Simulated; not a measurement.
# CaH+: the potential curve near its minimum, part 3 of 3

Aim: the potential curve near its minimum, for CaH+, with the cost of each level. Charge +1.

Gaussian bases.

## (28) Bond length 1.9851 Å, r2SCAN-D4/def2-QZVPP

File input.yaml:

```yaml
crystal:
  periodic: [false, false, false]
  atoms:
    - { symbol: Ca, position_ang: [0.0, 0.0, 0.0] }
    - { symbol: H, position_ang: [0.0, 0.0, 1.9851] }
total_charge: 1
basis:
  gaussian: { orbitals: def2-QZVPP.json }
hamiltonian:
  xc: r2scan
  dispersion: d4
```

Command:

```console
> dft run input.yaml --threads 2 --pin off --max-ram 5120MiB --backend cpu --events-out ev --progress --plain --runs-dir out
```

Output, cut to the lines that bear on the results:

```text
Warning: RAYON_NUM_THREADS=2 ignored (pool sized by the plan → 2); use --threads N
[...]
Functional definition: r2SCAN
[...]
493 factors; their error is unknown
[...]
mean field -18446.53594730 eV, -677.8976925522 hartree, gradient 2.6e-5 eV, S^2 0.000000; 0 other end points of the search recorded, 0 dependent functions left out
reference -18446.53596131 eV, -677.8976930671 hartree; 10, 10 occupied and 90, 90 virtual orbitals, 493 factors
Total energy: -18446.53962788 eV, -677.8978278110 hartree
```

It took 2.3 s on 2 threads of AMD EPYC (Zen 3), shared host; peak memory 0.12 GiB.

## (29) Bond length 2.051 Å, r2SCAN-D4/def2-QZVPP

input.yaml, as its differences from that of step 28:

```diff
@@ -4,3 +4,3 @@
     - { symbol: Ca, position_ang: [0.0, 0.0, 0.0] }
-    - { symbol: H, position_ang: [0.0, 0.0, 1.9851] }
+    - { symbol: H, position_ang: [0.0, 0.0, 2.051] }
 total_charge: 1
```

Command:

```console
> dft run input.yaml --threads 2 --pin off --max-ram 5120MiB --backend cpu --events-out ev --progress --plain --runs-dir out
```

Output, cut to the lines that bear on the results:

```text
Warning: RAYON_NUM_THREADS=2 ignored (pool sized by the plan → 2); use --threads N
[...]
Functional definition: r2SCAN
[...]
493 factors; their error is unknown
[...]
mean field -18446.46684319 eV, -677.8951530229 hartree, gradient 1.7e-5 eV, S^2 0.000000; 0 other end points of the search recorded, 0 dependent functions left out
reference -18446.46685715 eV, -677.8951535359 hartree; 10, 10 occupied and 90, 90 virtual orbitals, 493 factors
Total energy: -18446.47045227 eV, -677.8952856540 hartree
```

Wall time 2.4 s (2 threads of AMD EPYC (Zen 3), shared host); peak memory 0.12 GiB.

## (30) Bond length 2.1451 Å, r2SCAN-D4/def2-QZVPP

input.yaml, as its differences from that of step 29:

```diff
@@ -4,3 +4,3 @@
     - { symbol: Ca, position_ang: [0.0, 0.0, 0.0] }
-    - { symbol: H, position_ang: [0.0, 0.0, 2.051] }
+    - { symbol: H, position_ang: [0.0, 0.0, 2.1451] }
 total_charge: 1
```

Command:

```console
> dft run input.yaml --threads 2 --pin off --max-ram 5120MiB --backend cpu --events-out ev --progress --plain --runs-dir out
```

Output, cut to the lines that bear on the results:

```text
Warning: RAYON_NUM_THREADS=2 ignored (pool sized by the plan → 2); use --threads N
[...]
Functional definition: r2SCAN
[...]
493 factors; their error is unknown
[...]
mean field -18446.33421349 eV, -677.8902789715 hartree, gradient 1.7e-5 eV, S^2 0.000000; 0 other end points of the search recorded, 0 dependent functions left out
reference -18446.33422732 eV, -677.8902794796 hartree; 10, 10 occupied and 90, 90 virtual orbitals, 493 factors
Total energy: -18446.33777748 eV, -677.8904099457 hartree
```

It took 2.6 s on 2 threads of AMD EPYC (Zen 3), shared host; peak memory 0.12 GiB.

## (31) Bond length 1.6559 Å, B3LYP-D4/def2-QZVPP

File input.yaml:

```yaml
crystal:
  periodic: [false, false, false]
  atoms:
    - { symbol: Ca, position_ang: [0.0, 0.0, 0.0] }
    - { symbol: H, position_ang: [0.0, 0.0, 1.6559] }
total_charge: 1
basis:
  gaussian: { orbitals: def2-QZVPP.json }
hamiltonian:
  xc: { name: B3LYP }
  dispersion: d4
```

Command:

```console
> dft run input.yaml --threads 2 --pin off --max-ram 5120MiB --backend cpu --events-out ev --progress --plain --runs-dir out
```

Output, cut to the lines that bear on the results:

```text
Warning: RAYON_NUM_THREADS=2 ignored (pool sized by the plan → 2); use --threads N
[...]
Functional definition: B3LYP
[...]
522 factors; their error is unknown
[...]
mean field -18447.88342149 eV, -677.9472113153 hartree, gradient 3.2e-5 eV, S^2 0.000000; 0 other end points of the search recorded, 0 dependent functions left out
reference -18447.88361938 eV, -677.9472185877 hartree; 10, 10 occupied and 90, 90 virtual orbitals, 522 factors
Total energy: -18447.92088206 eV, -677.9485879659 hartree
```

Run time: 1.9 s. Hardware: 2 threads of AMD EPYC (Zen 3), shared host; peak memory 0.13 GiB.

## (32) Bond length 1.7311 Å, B3LYP-D4/def2-QZVPP

input.yaml, as its differences from that of step 31:

```diff
@@ -4,3 +4,3 @@
     - { symbol: Ca, position_ang: [0.0, 0.0, 0.0] }
-    - { symbol: H, position_ang: [0.0, 0.0, 1.6559] }
+    - { symbol: H, position_ang: [0.0, 0.0, 1.7311] }
 total_charge: 1
```

Command:

```console
> dft run input.yaml --threads 2 --pin off --max-ram 5120MiB --backend cpu --events-out ev --progress --plain --runs-dir out
```

Output, cut to the lines that bear on the results:

```text
Warning: RAYON_NUM_THREADS=2 ignored (pool sized by the plan → 2); use --threads N
[...]
Functional definition: B3LYP
[...]
522 factors; their error is unknown
[...]
mean field -18448.03495047 eV, -677.9527799027 hartree, gradient 3.2e-5 eV, S^2 0.000000; 0 other end points of the search recorded, 0 dependent functions left out
reference -18448.03515050 eV, -677.9527872537 hartree; 10, 10 occupied and 90, 90 virtual orbitals, 522 factors
Total energy: -18448.07046237 eV, -677.9540849407 hartree
```

Run time: 2.5 s. Hardware: 2 threads of AMD EPYC (Zen 3), shared host; peak memory 0.13 GiB.

## (33) Bond length 1.797 Å, B3LYP-D4/def2-QZVPP

input.yaml, as its differences from that of step 32:

```diff
@@ -4,3 +4,3 @@
     - { symbol: Ca, position_ang: [0.0, 0.0, 0.0] }
-    - { symbol: H, position_ang: [0.0, 0.0, 1.7311] }
+    - { symbol: H, position_ang: [0.0, 0.0, 1.797] }
 total_charge: 1
```

Command:

```console
> dft run input.yaml --threads 2 --pin off --max-ram 5120MiB --backend cpu --events-out ev --progress --plain --runs-dir out
```

Output, cut to the lines that bear on the results:

```text
Warning: RAYON_NUM_THREADS=2 ignored (pool sized by the plan → 2); use --threads N
[...]
Functional definition: B3LYP
[...]
522 factors; their error is unknown
[...]
mean field -18448.10697501 eV, -677.9554267555 hartree, gradient 3.6e-5 eV, S^2 0.000000; 0 other end points of the search recorded, 0 dependent functions left out
reference -18448.10717651 eV, -677.9554341605 hartree; 10, 10 occupied and 90, 90 virtual orbitals, 522 factors
Total energy: -18448.14105356 eV, -677.9566791193 hartree
```

Wall time 2 s (2 threads of AMD EPYC (Zen 3), shared host); peak memory 0.13 GiB.

## (34) Bond length 1.844 Å, B3LYP-D4/def2-QZVPP

input.yaml, as its differences from that of step 33:

```diff
@@ -4,3 +4,3 @@
     - { symbol: Ca, position_ang: [0.0, 0.0, 0.0] }
-    - { symbol: H, position_ang: [0.0, 0.0, 1.797] }
+    - { symbol: H, position_ang: [0.0, 0.0, 1.844] }
 total_charge: 1
```

Command:

```console
> dft run input.yaml --threads 2 --pin off --max-ram 5120MiB --backend cpu --events-out ev --progress --plain --runs-dir out
```

Output, cut to the lines that bear on the results:

```text
Warning: RAYON_NUM_THREADS=2 ignored (pool sized by the plan → 2); use --threads N
[...]
Functional definition: B3LYP
[...]
522 factors; their error is unknown
[...]
mean field -18448.12958031 eV, -677.9562574850 hartree, gradient 5.9e-5 eV, S^2 0.000000; 0 other end points of the search recorded, 0 dependent functions left out
reference -18448.12978265 eV, -677.9562649209 hartree; 10, 10 occupied and 90, 90 virtual orbitals, 522 factors
Total energy: -18448.16276907 eV, -677.9574771496 hartree
```

Wall time 1.8 s (2 threads of AMD EPYC (Zen 3), shared host); peak memory 0.13 GiB.

## (35) Bond length 1.8817 Å, B3LYP-D4/def2-QZVPP

input.yaml, as its differences from that of step 34:

```diff
@@ -4,3 +4,3 @@
     - { symbol: Ca, position_ang: [0.0, 0.0, 0.0] }
-    - { symbol: H, position_ang: [0.0, 0.0, 1.844] }
+    - { symbol: H, position_ang: [0.0, 0.0, 1.8817] }
 total_charge: 1
```

Command:

```console
> dft run input.yaml --threads 2 --pin off --max-ram 5120MiB --backend cpu --events-out ev --progress --plain --runs-dir out
```

Output, cut to the lines that bear on the results:

```text
Warning: RAYON_NUM_THREADS=2 ignored (pool sized by the plan → 2); use --threads N
[...]
Functional definition: B3LYP
[...]
522 factors; their error is unknown
[...]
mean field -18448.13287846 eV, -677.9563786898 hartree, gradient 6.6e-5 eV, S^2 0.000000; 0 other end points of the search recorded, 0 dependent functions left out
reference -18448.13308135 eV, -677.9563861461 hartree; 10, 10 occupied and 90, 90 virtual orbitals, 522 factors
Total energy: -18448.16542611 eV, -677.9575747939 hartree
```

It took 2.2 s on 2 threads of AMD EPYC (Zen 3), shared host; peak memory 0.13 GiB.

## (36) Bond length 1.9287 Å, B3LYP-D4/def2-QZVPP

input.yaml, as its differences from that of step 35:

```diff
@@ -4,3 +4,3 @@
     - { symbol: Ca, position_ang: [0.0, 0.0, 0.0] }
-    - { symbol: H, position_ang: [0.0, 0.0, 1.8817] }
+    - { symbol: H, position_ang: [0.0, 0.0, 1.9287] }
 total_charge: 1
```

Command:

```console
> dft run input.yaml --threads 2 --pin off --max-ram 5120MiB --backend cpu --events-out ev --progress --plain --runs-dir out
```

Output, cut to the lines that bear on the results:

```text
Warning: RAYON_NUM_THREADS=2 ignored (pool sized by the plan → 2); use --threads N
[...]
Functional definition: B3LYP
[...]
522 factors; their error is unknown
[...]
mean field -18448.12087772 eV, -677.9559376708 hartree, gradient 7.2e-5 eV, S^2 0.000000; 0 other end points of the search recorded, 0 dependent functions left out
reference -18448.12108116 eV, -677.9559451470 hartree; 10, 10 occupied and 90, 90 virtual orbitals, 522 factors
Total energy: -18448.15271316 eV, -677.9571076015 hartree
```

Wall time 2.1 s (2 threads of AMD EPYC (Zen 3), shared host); peak memory 0.13 GiB.

## (37) Bond length 1.9851 Å, B3LYP-D4/def2-QZVPP

input.yaml, as its differences from that of step 36:

```diff
@@ -4,3 +4,3 @@
     - { symbol: Ca, position_ang: [0.0, 0.0, 0.0] }
-    - { symbol: H, position_ang: [0.0, 0.0, 1.9287] }
+    - { symbol: H, position_ang: [0.0, 0.0, 1.9851] }
 total_charge: 1
```

Command:

```console
> dft run input.yaml --threads 2 --pin off --max-ram 5120MiB --backend cpu --events-out ev --progress --plain --runs-dir out
```

Output, cut to the lines that bear on the results:

```text
Warning: RAYON_NUM_THREADS=2 ignored (pool sized by the plan → 2); use --threads N
[...]
Functional definition: B3LYP
[...]
522 factors; their error is unknown
[...]
mean field -18448.08618575 eV, -677.9546627643 hartree, gradient 5.7e-6 eV, S^2 0.000000; 0 other end points of the search recorded, 0 dependent functions left out
reference -18448.08638964 eV, -677.9546702572 hartree; 10, 10 occupied and 90, 90 virtual orbitals, 522 factors
Total energy: -18448.11729529 eV, -677.9558060188 hartree
```

Wall time 2 s (2 threads of AMD EPYC (Zen 3), shared host); peak memory 0.13 GiB.

## (38) Bond length 2.051 Å, B3LYP-D4/def2-QZVPP

input.yaml, as its differences from that of step 37:

```diff
@@ -4,3 +4,3 @@
     - { symbol: Ca, position_ang: [0.0, 0.0, 0.0] }
-    - { symbol: H, position_ang: [0.0, 0.0, 1.9851] }
+    - { symbol: H, position_ang: [0.0, 0.0, 2.051] }
 total_charge: 1
```

Command:

```console
> dft run input.yaml --threads 2 --pin off --max-ram 5120MiB --backend cpu --events-out ev --progress --plain --runs-dir out
```

Output, cut to the lines that bear on the results:

```text
Warning: RAYON_NUM_THREADS=2 ignored (pool sized by the plan → 2); use --threads N
[...]
Functional definition: B3LYP
[...]
522 factors; their error is unknown
[...]
mean field -18448.02240854 eV, -677.9523189952 hartree, gradient 6.0e-6 eV, S^2 0.000000; 0 other end points of the search recorded, 0 dependent functions left out
reference -18448.02261279 eV, -677.9523265011 hartree; 10, 10 occupied and 90, 90 virtual orbitals, 522 factors
Total energy: -18448.05286385 eV, -677.9534382072 hartree
```

Wall time 2.2 s (2 threads of AMD EPYC (Zen 3), shared host); peak memory 0.13 GiB.

## (39) Bond length 2.1451 Å, B3LYP-D4/def2-QZVPP

input.yaml, as its differences from that of step 38:

```diff
@@ -4,3 +4,3 @@
     - { symbol: Ca, position_ang: [0.0, 0.0, 0.0] }
-    - { symbol: H, position_ang: [0.0, 0.0, 2.051] }
+    - { symbol: H, position_ang: [0.0, 0.0, 2.1451] }
 total_charge: 1
```

Command:

```console
> dft run input.yaml --threads 2 --pin off --max-ram 5120MiB --backend cpu --events-out ev --progress --plain --runs-dir out
```

Output, cut to the lines that bear on the results:

```text
Warning: RAYON_NUM_THREADS=2 ignored (pool sized by the plan → 2); use --threads N
[...]
Functional definition: B3LYP
[...]
522 factors; their error is unknown
[...]
mean field -18447.89755839 eV, -677.9477308366 hartree, gradient 8.0e-6 eV, S^2 0.000000; 0 other end points of the search recorded, 0 dependent functions left out
reference -18447.89776304 eV, -677.9477383574 hartree; 10, 10 occupied and 90, 90 virtual orbitals, 522 factors
Total energy: -18447.92754296 eV, -677.9488327493 hartree
```

Wall time 2.7 s (2 threads of AMD EPYC (Zen 3), shared host); peak memory 0.13 GiB.

## (40) Geometries side by side

| level | Ca1–H2 (Å) | rotational constants (MHz) | CPU time |
| --- | --- | --- | --- |
| PBE0-D4/def2-TZVPP | 1.8817 | 145200 | 8.1 s |

Constants are for the commonest isotopes at the equilibrium geometry; times are CPU times of the relaxations.

## (41) All points

Energy above each level's lowest point, in eV:

| bond length (Å) | PBE0-D4/def2-QZVPP | PBE-D4/def2-QZVPP | r2SCAN-D4/def2-QZVPP | B3LYP-D4/def2-QZVPP |
| --- | --- | --- | --- | --- |
| 1.6559 | 0.2402 | 0.2333 | 0.2313 | 0.2445 |
| 1.7311 | 0.0919 | 0.0894 | 0.0858 | 0.0950 |
| 1.797 | 0.0226 | 0.0222 | 0.0191 | 0.0244 |
| 1.844 | 0.0018 | 0.0020 | 0.0003 | 0.0027 |
| 1.8817 | 0.0000 | 0.0000 | 0.0000 | 0.0000 |
| 1.9287 | 0.0138 | 0.0130 | 0.0158 | 0.0127 |
| 1.9851 | 0.0508 | 0.0480 | 0.0551 | 0.0481 |
| 2.051 | 0.1172 | 0.1111 | 0.1242 | 0.1126 |
| 2.1451 | 0.2460 | 0.2330 | 0.2569 | 0.2379 |

From a polynomial through each level's points:

| level | re (Å) | ωe (cm⁻¹) | CPU time of the points |
| --- | --- | --- | --- |
| PBE0-D4/def2-QZVPP | 1.8683 | 1535 | 23 s |
| PBE-D4/def2-QZVPP | 1.8690 | 1503 | 21 s |
| r2SCAN-D4/def2-QZVPP | 1.8635 | 1547 | 34 s |
| B3LYP-D4/def2-QZVPP | 1.8709 | 1525 | 27 s |

## (42) Results

This closing draws on all 3 parts.

| quantity | value |
| --- | --- |
| Ca1–H2 at PBE0-D4/def2-TZVPP | 1.882 Å |
| re, B3LYP-D4/def2-QZVPP | 1.8709 Å |
| ωe, B3LYP-D4/def2-QZVPP | 1525 cm⁻¹ |

What this shows: The minimum moves by 0.007 Å and the harmonic frequency by 44 cm⁻¹ across the levels.
